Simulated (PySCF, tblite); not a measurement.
# CH4GeO: diradical character, part 2 of 3

tblite 0.8.0 and PySCF 2.14.0. Atoms count from 0. The steps go on from the part before.

## Step 9: Diradical character: M06/def2-SVP, geometry of multiplicity 3

What the job is given:

```
{"job": {"kind": "bs", "xc": "M06", "basis": "def2-SVP", "rks": true, "grid": 2}, "charge": 0, "high_spin_multiplicity": 3}
Ge     1.601462     0.892298    -0.416001
O      0.302395     0.395221     0.712793
C     -0.914698    -0.170303     0.309083
H      2.801418    -0.114928    -0.413091
H     -0.807083    -0.857537    -0.549511
H     -1.654723     0.604556     0.041127
H     -1.322006    -0.739498     1.161043
```

Level: M06/def2-SVP high-spin, broken-symmetry and restricted single points, gas phase.

Standard output:

```text
high-spin state, multiplicity 3
final grid: 56944 points
cycle   1  E = -2192.1618159707  dE = -2.943e-02  |g| = 1.368e-01  |ddm| = 5.018e-01
cycle   2  E = -2192.1587847234  dE =  3.031e-03  |g| = 1.604e-01  |ddm| = 2.166e-01
cycle   3  E = -2192.1668537729  dE = -8.069e-03  |g| = 5.717e-02  |ddm| = 1.457e-01
cycle   4  E = -2192.1680501145  dE = -1.196e-03  |g| = 5.316e-03  |ddm| = 4.352e-02
cycle   5  E = -2192.1680785033  dE = -2.839e-05  |g| = 4.634e-03  |ddm| = 1.600e-02
cycle   6  E = -2192.1680934611  dE = -1.496e-05  |g| = 1.473e-03  |ddm| = 7.810e-03
cycle   7  E = -2192.1680956342  dE = -2.173e-06  |g| = 3.111e-04  |ddm| = 3.961e-03
cycle   8  E = -2192.1680957657  dE = -1.314e-07  |g| = 1.390e-04  |ddm| = 9.931e-04
cycle   9  E = -2192.1680957864  dE = -2.069e-08  |g| = 4.030e-05  |ddm| = 3.512e-04
cycle  10  E = -2192.1680957885  dE = -2.164e-09  |g| = 1.429e-05  |ddm| = 1.115e-04
converged SCF energy = -2192.1680957885

broken-symmetry state, M_S = 0, start: spins of the second site flipped
final grid: 56944 points
cycle   1  E = -2192.2052023144  dE = -4.650e-02  |g| = 8.538e-02  |ddm| = 6.946e-01
cycle   2  E = -2192.2108623571  dE = -5.660e-03  |g| = 1.144e-01  |ddm| = 2.799e-01
cycle   3  E = -2192.2171720688  dE = -6.310e-03  |g| = 3.030e-02  |ddm| = 1.290e-01
cycle   4  E = -2192.2196286973  dE = -2.457e-03  |g| = 1.352e-02  |ddm| = 1.319e-01
cycle   5  E = -2192.2209646090  dE = -1.336e-03  |g| = 8.920e-03  |ddm| = 1.135e-01
cycle   6  E = -2192.2217078651  dE = -7.433e-04  |g| = 4.999e-03  |ddm| = 1.145e-01
cycle   7  E = -2192.2218568272  dE = -1.490e-04  |g| = 1.811e-03  |ddm| = 4.943e-02
cycle   8  E = -2192.2218861665  dE = -2.934e-05  |g| = 7.903e-04  |ddm| = 2.746e-02
cycle   9  E = -2192.2218878298  dE = -1.663e-06  |g| = 3.629e-04  |ddm| = 6.204e-03
cycle  10  E = -2192.2218879799  dE = -1.501e-07  |g| = 9.916e-05  |ddm| = 1.557e-03
cycle  11  E = -2192.2218879888  dE = -8.855e-09  |g| = 3.754e-05  |ddm| = 3.175e-04
converged SCF energy = -2192.2218879888

<S^2> high spin = 2.0025, broken symmetry = 0.0000
E(HS) - E(BS) = 11806.02 cm-1
J_noodleman = -11806.02 cm-1
J_unprojected = -5903.01 cm-1
J_yamaguchi = -5895.75 cm-1

restricted closed-shell singlet
final grid: 56944 points
cycle   1  E = -2192.2107295804  dE =  2.033e-03  |g| = 2.383e-01  |ddm| = 4.292e-01
cycle   2  E = -2192.1879776759  dE =  2.275e-02  |g| = 4.193e-01  |ddm| = 5.073e-01
cycle   3  E = -2192.2218438124  dE = -3.387e-02  |g| = 1.188e-02  |ddm| = 3.219e-01
cycle   4  E = -2192.2218838683  dE = -4.006e-05  |g| = 4.288e-03  |ddm| = 2.392e-02
cycle   5  E = -2192.2218876975  dE = -3.829e-06  |g| = 1.229e-03  |ddm| = 4.940e-03
cycle   6  E = -2192.2218879779  dE = -2.804e-07  |g| = 1.667e-04  |ddm| = 1.086e-03
cycle   7  E = -2192.2218879895  dE = -1.166e-08  |g| = 5.413e-05  |ddm| = 4.129e-04
cycle   8  E = -2192.2218879911  dE = -1.548e-09  |g| = 1.964e-05  |ddm| = 1.159e-04
converged SCF energy = -2192.2218879911
```

It took 11 s on 1 thread of Arm Neoverse V2, shared host; peak memory 0.39 GiB.

The broken-symmetry state collapsed to a closed shell, so its J has no meaning.

From this job:

```tsv
quantity	value
closed shell less high spin	-33.8 kcal/mol
```

## Step 10: Diradical character: CASSCF and SC-NEVPT2/def2-SVP (2,2), geometry of multiplicity 3

Settings changed since step 9:

```diff
@@ -1,2 +1,2 @@
-{"job": {"kind": "bs", "xc": "M06", "basis": "def2-SVP", "rks": true, "grid": 2}, "charge": 0, "high_spin_multiplicity": 3}
+{"job": {"kind": "cas", "basis": "def2-SVP", "active": "natural", "max": 4, "thr": 0.006, "orbitals": "low", "fc": false}, "charge": 0, "high_spin_multiplicity": 3}
 Ge     1.601462     0.892298    -0.416001
```

With the program's defaults for keys left out, this is: CASSCF and SC-NEVPT2/def2-SVP spin states, gas phase.

Standard output:

```text
start orbitals: natural orbitals of the high-spin HF determinant (converged)
active space: 2 electrons in 2 orbitals, 24 closed; orbitals optimised for multiplicities 1
macro   0  E = -2190.0315791477  dE =  0.000e+00  |g| = 2.230e-01
macro   1  E = -2190.0446020732  dE = -1.302e-02  |g| = 7.371e-02
macro   2  E = -2190.0469857951  dE = -2.384e-03  |g| = 6.877e-02
macro   3  E = -2190.0475744751  dE = -5.887e-04  |g| = 2.013e-02
macro   4  E = -2190.0476168516  dE = -4.238e-05  |g| = 7.360e-03
macro   5  E = -2190.0476242560  dE = -7.404e-06  |g| = 2.622e-03
macro   6  E = -2190.0476252909  dE = -1.035e-06  |g| = 1.166e-03
macro   7  E = -2190.0476254609  dE = -1.700e-07  |g| = 5.649e-04
macro   8  E = -2190.0476255128  dE = -5.185e-08  |g| = 2.325e-04
CASSCF converged, mean energy = -2190.0476255128
2S+1 = 3  root 0  E(CAS) = -2189.91802806  E(NEVPT2) = -2190.52286787  occupations 1.000 1.000
2S+1 = 1  root 0  E(CAS) = -2190.04762551  E(NEVPT2) = -2190.61501818  occupations 1.922 0.078
2S+1 = 1  root 1  E(CAS) = -2189.72516443  E(NEVPT2) = -2190.45321394  occupations 1.015 0.985
2S+1 = 1  root 2  E(CAS) = -2189.54981342  E(NEVPT2) = -2190.30785000  occupations 1.922 0.078
D(spin-spin) = -0.3739 cm-1, E/D = 0.024
D(spin-orbit) = -0.1587 cm-1, D(total) = -0.2946 cm-1, E/D = 0.239
```

It took 2 s on 1 thread of Arm Neoverse V2, shared host; peak memory 0.39 GiB.

J and the spin gap of this run are not to be taken as properties: the orbitals were optimised for multiplicity 1 alone, so the other state lies too high.

## Step 11: Diradical character: CASSCF and SC-NEVPT2/cc-pVDZ (2,2), geometry of multiplicity 3

What the job is given:

```
{"job": {"kind": "cas", "basis": "cc-pVDZ", "active": "natural", "max": 8, "x2c": false}, "charge": 0, "high_spin_multiplicity": 3}
Ge     1.601462     0.892298    -0.416001
O      0.302395     0.395221     0.712793
C     -0.914698    -0.170303     0.309083
H      2.801418    -0.114928    -0.413091
H     -0.807083    -0.857537    -0.549511
H     -1.654723     0.604556     0.041127
H     -1.322006    -0.739498     1.161043
```

Level: CASSCF and SC-NEVPT2/cc-pVDZ spin states, gas phase.

Standard output:

```text
start orbitals: natural orbitals of the high-spin HF determinant (converged)
active space: 2 electrons in 2 orbitals, 24 closed; orbitals optimised for multiplicities 3 1
macro   0  E = -2190.3410241374  dE =  0.000e+00  |g| = 1.083e-01
macro   1  E = -2190.3431528834  dE = -2.129e-03  |g| = 3.471e-02
macro   2  E = -2190.3434909281  dE = -3.380e-04  |g| = 2.166e-02
macro   3  E = -2190.3435500404  dE = -5.911e-05  |g| = 9.674e-03
macro   4  E = -2190.3435650978  dE = -1.506e-05  |g| = 2.538e-03
macro   5  E = -2190.3435670010  dE = -1.903e-06  |g| = 6.756e-04
macro   6  E = -2190.3435671083  dE = -1.074e-07  |g| = 2.441e-04
macro   7  E = -2190.3435671249  dE = -1.656e-08  |g| = 6.499e-05
CASSCF converged, mean energy = -2190.3435671249
2S+1 = 3  root 0  E(CAS) = -2190.32380387  E(NEVPT2) = -2190.73696911  occupations 1.000 1.000
2S+1 = 1  root 0  E(CAS) = -2190.36333038  E(NEVPT2) = -2190.78034816  occupations 1.912 0.088
2S+1 = 1  root 1  E(CAS) = -2190.21838019  E(NEVPT2) = -2190.68314098  occupations 1.011 0.989
2S+1 = 1  root 2  E(CAS) = -2190.10603571  E(NEVPT2) = -2190.56535040  occupations 1.912 0.088
D(spin-spin) = -0.1809 cm-1, E/D = 0.197
D(spin-orbit) = -4.3030 cm-1, D(total) = -4.1623 cm-1, E/D = 0.018
```

Run time: 2 s. Hardware: 1 thread of Arm Neoverse V2, shared host; peak memory 0.39 GiB.

In short:

```tsv
quantity	value
low less high spin (NEVPT2)	-27.2 kcal/mol
diradical index y0	0.09
zero-field D	-4.162 cm⁻¹
```

## Step 12: Diradical character (CH4GeO (-2) (triplet)): HF/def2-SVP, other SCF options, geometry of multiplicity 3

Settings changed since step 11:

```diff
@@ -1,2 +1,2 @@
-{"job": {"kind": "cas", "basis": "cc-pVDZ", "active": "natural", "max": 8, "x2c": false}, "charge": 0, "high_spin_multiplicity": 3}
+{"job": {"kind": "bs", "xc": "HF", "basis": "def2-SVP", "rks": true, "grid": 1, "scf": {"max_cycle": 65}}, "charge": -2, "high_spin_multiplicity": 3}
 Ge     1.601462     0.892298    -0.416001
```

Level: HF/def2-SVP high-spin, broken-symmetry and restricted single points, gas phase.

Standard output:

```text
high-spin state, multiplicity 3
final grid: 27664 points
cycle   1  E = -2189.5509660105  dE = -1.644e-01  |g| = 4.999e-01  |ddm| = 2.864e+00
cycle   2  E = -2189.6348587930  dE = -8.389e-02  |g| = 3.799e-01  |ddm| = 2.966e+00
cycle   3  E = -2189.6919569476  dE = -5.710e-02  |g| = 4.223e-02  |ddm| = 5.335e-01
cycle   4  E = -2189.6952425732  dE = -3.286e-03  |g| = 1.674e-02  |ddm| = 7.728e-01
cycle   5  E = -2189.6967414428  dE = -1.499e-03  |g| = 1.429e-02  |ddm| = 8.054e-01
cycle   6  E = -2189.6976326704  dE = -8.912e-04  |g| = 1.296e-02  |ddm| = 5.736e-01
cycle   7  E = -2189.6988409465  dE = -1.208e-03  |g| = 1.287e-02  |ddm| = 8.442e-01
cycle   8  E = -2189.7007864494  dE = -1.946e-03  |g| = 1.256e-02  |ddm| = 1.434e+00
cycle   9  E = -2189.7033375336  dE = -2.551e-03  |g| = 1.165e-02  |ddm| = 1.981e+00
cycle  10  E = -2189.7052419059  dE = -1.904e-03  |g| = 1.304e-02  |ddm| = 1.717e+00
cycle  11  E = -2189.7072875888  dE = -2.046e-03  |g| = 8.722e-03  |ddm| = 2.016e+00
cycle  12  E = -2189.7065457390  dE =  7.418e-04  |g| = 1.972e-02  |ddm| = 5.455e-01
cycle  13  E = -2189.7063314807  dE =  2.143e-04  |g| = 2.409e-02  |ddm| = 2.621e-01
cycle  14  E = -2189.7063516335  dE = -2.015e-05  |g| = 2.239e-02  |ddm| = 1.856e-01
cycle  15  E = -2189.7066110342  dE = -2.594e-04  |g| = 2.203e-02  |ddm| = 2.496e-01
cycle  16  E = -2189.7077572094  dE = -1.146e-03  |g| = 1.496e-02  |ddm| = 1.033e+00
cycle  17  E = -2189.7084804076  dE = -7.232e-04  |g| = 4.357e-03  |ddm| = 1.476e+00
cycle  18  E = -2189.7084696604  dE =  1.075e-05  |g| = 3.649e-03  |ddm| = 3.080e-01
cycle  19  E = -2189.7085173309  dE = -4.767e-05  |g| = 9.644e-04  |ddm| = 4.253e-01
cycle  20  E = -2189.7085196767  dE = -2.346e-06  |g| = 2.792e-04  |ddm| = 6.336e-02
cycle  21  E = -2189.7085198861  dE = -2.094e-07  |g| = 1.592e-04  |ddm| = 9.114e-03
cycle  22  E = -2189.7085199066  dE = -2.050e-08  |g| = 1.214e-04  |ddm| = 7.458e-03
cycle  23  E = -2189.7085199831  dE = -7.643e-08  |g| = 3.732e-05  |ddm| = 1.120e-02
cycle  24  E = -2189.7085199904  dE = -7.295e-09  |g| = 2.244e-05  |ddm| = 2.747e-03
converged SCF energy = -2189.7085199904

broken-symmetry state, M_S = 0, start: spins of the second site flipped
final grid: 27664 points
cycle   1  E = -2189.7133443918  dE = -1.359e-02  |g| = 3.305e-02  |ddm| = 9.911e-01
cycle   2  E = -2189.7195105950  dE = -6.166e-03  |g| = 2.350e-02  |ddm| = 1.136e+00
cycle   3  E = -2189.7249281314  dE = -5.418e-03  |g| = 2.320e-02  |ddm| = 1.556e+00
cycle   4  E = -2189.7272065009  dE = -2.278e-03  |g| = 2.312e-02  |ddm| = 7.242e-01
cycle   5  E = -2189.7306681953  dE = -3.462e-03  |g| = 2.370e-02  |ddm| = 1.170e+00
cycle   6  E = -2189.7214828387  dE =  9.185e-03  |g| = 2.677e-02  |ddm| = 2.845e+00
cycle   7  E = -2189.7326527849  dE = -1.117e-02  |g| = 2.548e-02  |ddm| = 3.571e+00
cycle   8  E = -2189.7442464989  dE = -1.159e-02  |g| = 2.056e-02  |ddm| = 4.195e+00
cycle   9  E = -2189.7437854890  dE =  4.610e-04  |g| = 1.974e-02  |ddm| = 2.252e-01
cycle  10  E = -2189.7459984759  dE = -2.213e-03  |g| = 6.409e-02  |ddm| = 2.810e+00
cycle  11  E = -2189.7492855335  dE = -3.287e-03  |g| = 1.338e-02  |ddm| = 6.851e-01
cycle  12  E = -2189.7512100215  dE = -1.924e-03  |g| = 9.051e-03  |ddm| = 9.230e-01
cycle  13  E = -2189.7514520238  dE = -2.420e-04  |g| = 1.971e-02  |ddm| = 6.270e-01
cycle  14  E = -2189.7518859967  dE = -4.340e-04  |g| = 8.846e-03  |ddm| = 9.122e-02
cycle  15  E = -2189.7521223301  dE = -2.363e-04  |g| = 3.719e-03  |ddm| = 1.314e-01
cycle  16  E = -2189.7522164654  dE = -9.414e-05  |g| = 1.643e-03  |ddm| = 1.434e-01
cycle  17  E = -2189.7522539047  dE = -3.744e-05  |g| = 1.074e-03  |ddm| = 6.790e-02
cycle  18  E = -2189.7522668248  dE = -1.292e-05  |g| = 6.001e-04  |ddm| = 2.796e-02
cycle  19  E = -2189.7522702352  dE = -3.410e-06  |g| = 4.189e-04  |ddm| = 2.740e-02
cycle  20  E = -2189.7522711887  dE = -9.536e-07  |g| = 1.874e-04  |ddm| = 7.198e-03
cycle  21  E = -2189.7522714483  dE = -2.595e-07  |g| = 7.283e-05  |ddm| = 5.532e-03
cycle  22  E = -2189.7522714740  dE = -2.578e-08  |g| = 2.996e-05  |ddm| = 1.855e-03
cycle  23  E = -2189.7522714764  dE = -2.352e-09  |g| = 1.220e-05  |ddm| = 4.186e-04
converged SCF energy = -2189.7522714764

<S^2> high spin = 2.0219, broken symmetry = 0.0000
E(HS) - E(BS) = 9602.34 cm-1
J_noodleman = -9602.34 cm-1
J_unprojected = -4801.17 cm-1
J_yamaguchi = -4749.27 cm-1

restricted closed-shell singlet
final grid: 27664 points
cycle   1  E = -2189.7479368238  dE = -3.423e-02  |g| = 1.394e-01  |ddm| = 1.384e+00
cycle   2  E = -2189.7510679538  dE = -3.131e-03  |g| = 8.744e-02  |ddm| = 2.727e-01
cycle   3  E = -2189.7521412916  dE = -1.073e-03  |g| = 9.907e-03  |ddm| = 1.029e-01
cycle   4  E = -2189.7522407171  dE = -9.943e-05  |g| = 4.689e-03  |ddm| = 6.276e-02
cycle   5  E = -2189.7522659451  dE = -2.523e-05  |g| = 1.752e-03  |ddm| = 3.509e-02
cycle   6  E = -2189.7522699977  dE = -4.053e-06  |g| = 8.034e-04  |ddm| = 1.218e-02
cycle   7  E = -2189.7522711996  dE = -1.202e-06  |g| = 3.484e-04  |ddm| = 7.537e-03
cycle   8  E = -2189.7522714398  dE = -2.403e-07  |g| = 1.264e-04  |ddm| = 3.805e-03
cycle   9  E = -2189.7522714745  dE = -3.469e-08  |g| = 3.305e-05  |ddm| = 1.755e-03
cycle  10  E = -2189.7522714767  dE = -2.192e-09  |g| = 1.098e-05  |ddm| = 5.413e-04
converged SCF energy = -2189.7522714767
```

Wall time 2.5 s (1 thread of Arm Neoverse V2, shared host); peak memory 0.39 GiB.

**Diagnosis.** The input is at fault (wrong charge), so its values are no properties of the molecule.

## Step 13: Diradical character: CASSCF and SC-NEVPT2/def2-SVP (2,2), geometry of multiplicity 1

What the job is given:

```
{"job": {"kind": "cas", "basis": "def2-SVP", "active": "magnetic"}, "charge": 0, "high_spin_multiplicity": 3}
Ge     1.651874    -0.056325    -0.792237
O      0.408410     0.260184     0.452562
C     -0.926885    -0.132156     0.299303
H      2.794825     0.648881     0.077176
H     -1.116461    -0.660187    -0.655570
H     -1.586056     0.751806     0.338620
H     -1.218942    -0.802393     1.125590
```

Method: CASSCF and SC-NEVPT2/def2-SVP spin states, gas phase.

Standard output:

```text
start orbitals: natural orbitals of the high-spin HF determinant (converged)
active space: 2 electrons in 2 orbitals, 24 closed; orbitals optimised for multiplicities 3 1
macro   0  E = -2190.0192561732  dE =  0.000e+00  |g| = 1.065e-01
macro   1  E = -2190.0212493771  dE = -1.993e-03  |g| = 3.419e-02
macro   2  E = -2190.0215624184  dE = -3.130e-04  |g| = 1.968e-02
macro   3  E = -2190.0216084023  dE = -4.598e-05  |g| = 9.878e-03
macro   4  E = -2190.0216215652  dE = -1.316e-05  |g| = 2.211e-03
macro   5  E = -2190.0216228929  dE = -1.328e-06  |g| = 1.241e-03
macro   6  E = -2190.0216230797  dE = -1.868e-07  |g| = 6.187e-04
macro   7  E = -2190.0216231215  dE = -4.178e-08  |g| = 1.587e-04
CASSCF converged, mean energy = -2190.0216231215
2S+1 = 3  root 0  E(CAS) = -2189.98559313  E(NEVPT2) = -2190.51407465  occupations 1.000 1.000
2S+1 = 1  root 0  E(CAS) = -2190.05765311  E(NEVPT2) = -2190.59321581  occupations 1.944 0.056
2S+1 = 1  root 1  E(CAS) = -2189.88071865  E(NEVPT2) = -2190.45920285  occupations 1.000 1.000
2S+1 = 1  root 2  E(CAS) = -2189.73906925  E(NEVPT2) = -2190.31035616  occupations 1.944 0.056
D(spin-spin) = -0.1938 cm-1, E/D = 0.196
D(spin-orbit) = -1.7551 cm-1, D(total) = -1.6024 cm-1, E/D = 0.049
```

It took 1.9 s on 1 thread of Arm Neoverse V2, shared host; peak memory 0.39 GiB.

Key values:

```tsv
quantity	value
low less high spin (NEVPT2)	-49.7 kcal/mol
diradical index y0	0.06
zero-field D	-1.602 cm⁻¹
```

## Step 14: Diradical character: CASSCF and SC-NEVPT2/def2-SVP (2,2), geometry of multiplicity 1

Settings changed since step 13:

```diff
@@ -1,2 +1,2 @@
-{"job": {"kind": "cas", "basis": "def2-SVP", "active": "magnetic"}, "charge": 0, "high_spin_multiplicity": 3}
+{"job": {"kind": "cas", "basis": "def2-SVP", "active": "natural", "max": 4, "thr": 0.006, "orbitals": "low"}, "charge": 0, "high_spin_multiplicity": 3}
 Ge     1.651874    -0.056325    -0.792237
```

Method: CASSCF and SC-NEVPT2/def2-SVP spin states, gas phase.

Standard output:

```text
start orbitals: natural orbitals of the high-spin HF determinant (converged)
active space: 2 electrons in 2 orbitals, 24 closed; orbitals optimised for multiplicities 1
macro   0  E = -2190.0510857606  dE =  0.000e+00  |g| = 2.098e-01
macro   1  E = -2190.0638550243  dE = -1.277e-02  |g| = 6.838e-02
macro   2  E = -2190.0654484620  dE = -1.593e-03  |g| = 6.893e-02
macro   3  E = -2190.0665116585  dE = -1.063e-03  |g| = 1.698e-02
macro   4  E = -2190.0665628954  dE = -5.124e-05  |g| = 6.257e-03
macro   5  E = -2190.0665711626  dE = -8.267e-06  |g| = 3.475e-03
macro   6  E = -2190.0665725162  dE = -1.354e-06  |g| = 1.617e-03
macro   7  E = -2190.0665727159  dE = -1.996e-07  |g| = 3.787e-04
macro   8  E = -2190.0665727417  dE = -2.582e-08  |g| = 1.860e-04
CASSCF converged, mean energy = -2190.0665727417
2S+1 = 3  root 0  E(CAS) = -2189.89417639  E(NEVPT2) = -2190.46120485  occupations 1.000 1.000
2S+1 = 1  root 0  E(CAS) = -2190.06657274  E(NEVPT2) = -2190.59253835  occupations 1.942 0.058
2S+1 = 1  root 1  E(CAS) = -2189.69877607  E(NEVPT2) = -2190.38664841  occupations 1.000 1.000
2S+1 = 1  root 2  E(CAS) = -2189.48298721  E(NEVPT2) = -2190.25063837  occupations 1.942 0.058
D(spin-spin) = -0.3967 cm-1, E/D = 0.012
D(spin-orbit) = 1.0381 cm-1, D(total) = 1.2436 cm-1, E/D = 0.158
```

It took 1.1 s on 1 thread of Arm Neoverse V2, shared host; peak memory 0.39 GiB.

J and the spin gap of this run are not to be taken as properties: the orbitals were optimised for multiplicity 1 alone, so the other state lies too high.

## Step 15: Diradical character: HF/def2-SVP, geometry of multiplicity 1

What the job is given:

```
{"job": {"kind": "bs", "xc": "HF", "basis": "def2-SVP", "rks": true, "grid": 1}, "charge": 0, "high_spin_multiplicity": 3}
Ge     1.651874    -0.056325    -0.792237
O      0.408410     0.260184     0.452562
C     -0.926885    -0.132156     0.299303
H      2.794825     0.648881     0.077176
H     -1.116461    -0.660187    -0.655570
H     -1.586056     0.751806     0.338620
H     -1.218942    -0.802393     1.125590
```

With the program's defaults for keys left out, this is: HF/def2-SVP high-spin, broken-symmetry and restricted single points, gas phase.

Standard output:

```text
high-spin state, multiplicity 3
final grid: 56944 points
cycle   1  E = -2189.9040794819  dE = -5.178e-01  |g| = 3.941e-01  |ddm| = 1.872e+00
cycle   2  E = -2189.9589901216  dE = -5.491e-02  |g| = 2.679e-01  |ddm| = 4.939e-01
cycle   3  E = -2189.9872400626  dE = -2.825e-02  |g| = 4.914e-02  |ddm| = 2.063e-01
cycle   4  E = -2189.9900841683  dE = -2.844e-03  |g| = 1.693e-02  |ddm| = 9.511e-02
cycle   5  E = -2189.9906486027  dE = -5.644e-04  |g| = 8.528e-03  |ddm| = 4.106e-02
cycle   6  E = -2189.9908812369  dE = -2.326e-04  |g| = 4.641e-03  |ddm| = 3.005e-02
cycle   7  E = -2189.9909643252  dE = -8.309e-05  |g| = 2.820e-03  |ddm| = 1.827e-02
cycle   8  E = -2189.9910038593  dE = -3.953e-05  |g| = 1.374e-03  |ddm| = 1.619e-02
cycle   9  E = -2189.9910116545  dE = -7.795e-06  |g| = 6.241e-04  |ddm| = 7.746e-03
cycle  10  E = -2189.9910129650  dE = -1.310e-06  |g| = 2.926e-04  |ddm| = 3.073e-03
cycle  11  E = -2189.9910132668  dE = -3.019e-07  |g| = 1.283e-04  |ddm| = 1.610e-03
cycle  12  E = -2189.9910133195  dE = -5.261e-08  |g| = 7.238e-05  |ddm| = 4.775e-04
cycle  13  E = -2189.9910133391  dE = -1.960e-08  |g| = 3.025e-05  |ddm| = 3.566e-04
cycle  14  E = -2189.9910133414  dE = -2.303e-09  |g| = 1.697e-05  |ddm| = 1.123e-04
converged SCF energy = -2189.9910133414

broken-symmetry state, M_S = 0, start: spins of the second site flipped
final grid: 27664 points
cycle   1  E = -2190.0166739763  dE = -4.873e-02  |g| = 6.716e-02  |ddm| = 3.444e-01
cycle   2  E = -2190.0326155012  dE = -1.594e-02  |g| = 4.266e-02  |ddm| = 1.845e-01
cycle   3  E = -2190.0439032010  dE = -1.129e-02  |g| = 2.336e-02  |ddm| = 2.358e-01
cycle   4  E = -2190.0477996734  dE = -3.896e-03  |g| = 1.256e-02  |ddm| = 1.677e-01
cycle   5  E = -2190.0490211238  dE = -1.221e-03  |g| = 8.214e-03  |ddm| = 1.041e-01
cycle   6  E = -2190.0495387411  dE = -5.176e-04  |g| = 4.857e-03  |ddm| = 7.120e-02
cycle   7  E = -2190.0498664135  dE = -3.277e-04  |g| = 2.850e-03  |ddm| = 7.340e-02
cycle   8  E = -2190.0500680606  dE = -2.016e-04  |g| = 1.359e-03  |ddm| = 8.411e-02
cycle   9  E = -2190.0501228205  dE = -5.476e-05  |g| = 8.076e-04  |ddm| = 4.388e-02
cycle  10  E = -2190.0501428584  dE = -2.004e-05  |g| = 5.865e-04  |ddm| = 2.535e-02
cycle  11  E = -2190.0501613859  dE = -1.853e-05  |g| = 2.047e-04  |ddm| = 4.491e-02
cycle  12  E = -2190.0501630341  dE = -1.648e-06  |g| = 7.390e-05  |ddm| = 1.283e-02
cycle  13  E = -2190.0501631717  dE = -1.375e-07  |g| = 4.083e-05  |ddm| = 2.619e-03
cycle  14  E = -2190.0501632193  dE = -4.764e-08  |g| = 2.153e-05  |ddm| = 1.550e-03
cycle  15  E = -2190.0501632450  dE = -2.569e-08  |g| = 7.612e-06  |ddm| = 2.165e-03
cycle  16  E = -2190.0501632452  dE = -1.660e-10  |g| = 3.628e-06  |ddm| = 1.341e-04
converged SCF energy = -2190.0501632452

<S^2> high spin = 2.0114, broken symmetry = 0.0000
E(HS) - E(BS) = 12981.90 cm-1
J_noodleman = -12981.90 cm-1
J_unprojected = -6490.95 cm-1
J_yamaguchi = -6454.22 cm-1

restricted closed-shell singlet
final grid: 27664 points
cycle   1  E = -2190.0494752644  dE = -5.715e-03  |g| = 3.253e-02  |ddm| = 2.214e-01
cycle   2  E = -2190.0500076579  dE = -5.324e-04  |g| = 1.521e-02  |ddm| = 5.152e-02
cycle   3  E = -2190.0501118195  dE = -1.042e-04  |g| = 7.461e-03  |ddm| = 1.870e-02
cycle   4  E = -2190.0501592098  dE = -4.739e-05  |g| = 1.774e-03  |ddm| = 1.746e-02
cycle   5  E = -2190.0501630466  dE = -3.837e-06  |g| = 4.416e-04  |ddm| = 5.724e-03
cycle   6  E = -2190.0501632290  dE = -1.824e-07  |g| = 1.461e-04  |ddm| = 1.316e-03
cycle   7  E = -2190.0501632433  dE = -1.428e-08  |g| = 5.491e-05  |ddm| = 3.967e-04
cycle   8  E = -2190.0501632450  dE = -1.704e-09  |g| = 1.994e-05  |ddm| = 1.392e-04
converged SCF energy = -2190.0501632450
```

It took 1.1 s on 1 thread of Arm Neoverse V2, shared host; peak memory 0.39 GiB.

The broken-symmetry state collapsed to a closed shell, so its J has no meaning.

From this job:

```tsv
quantity	value
closed shell less high spin	-37.1 kcal/mol
```

[end of part 2 of 3]
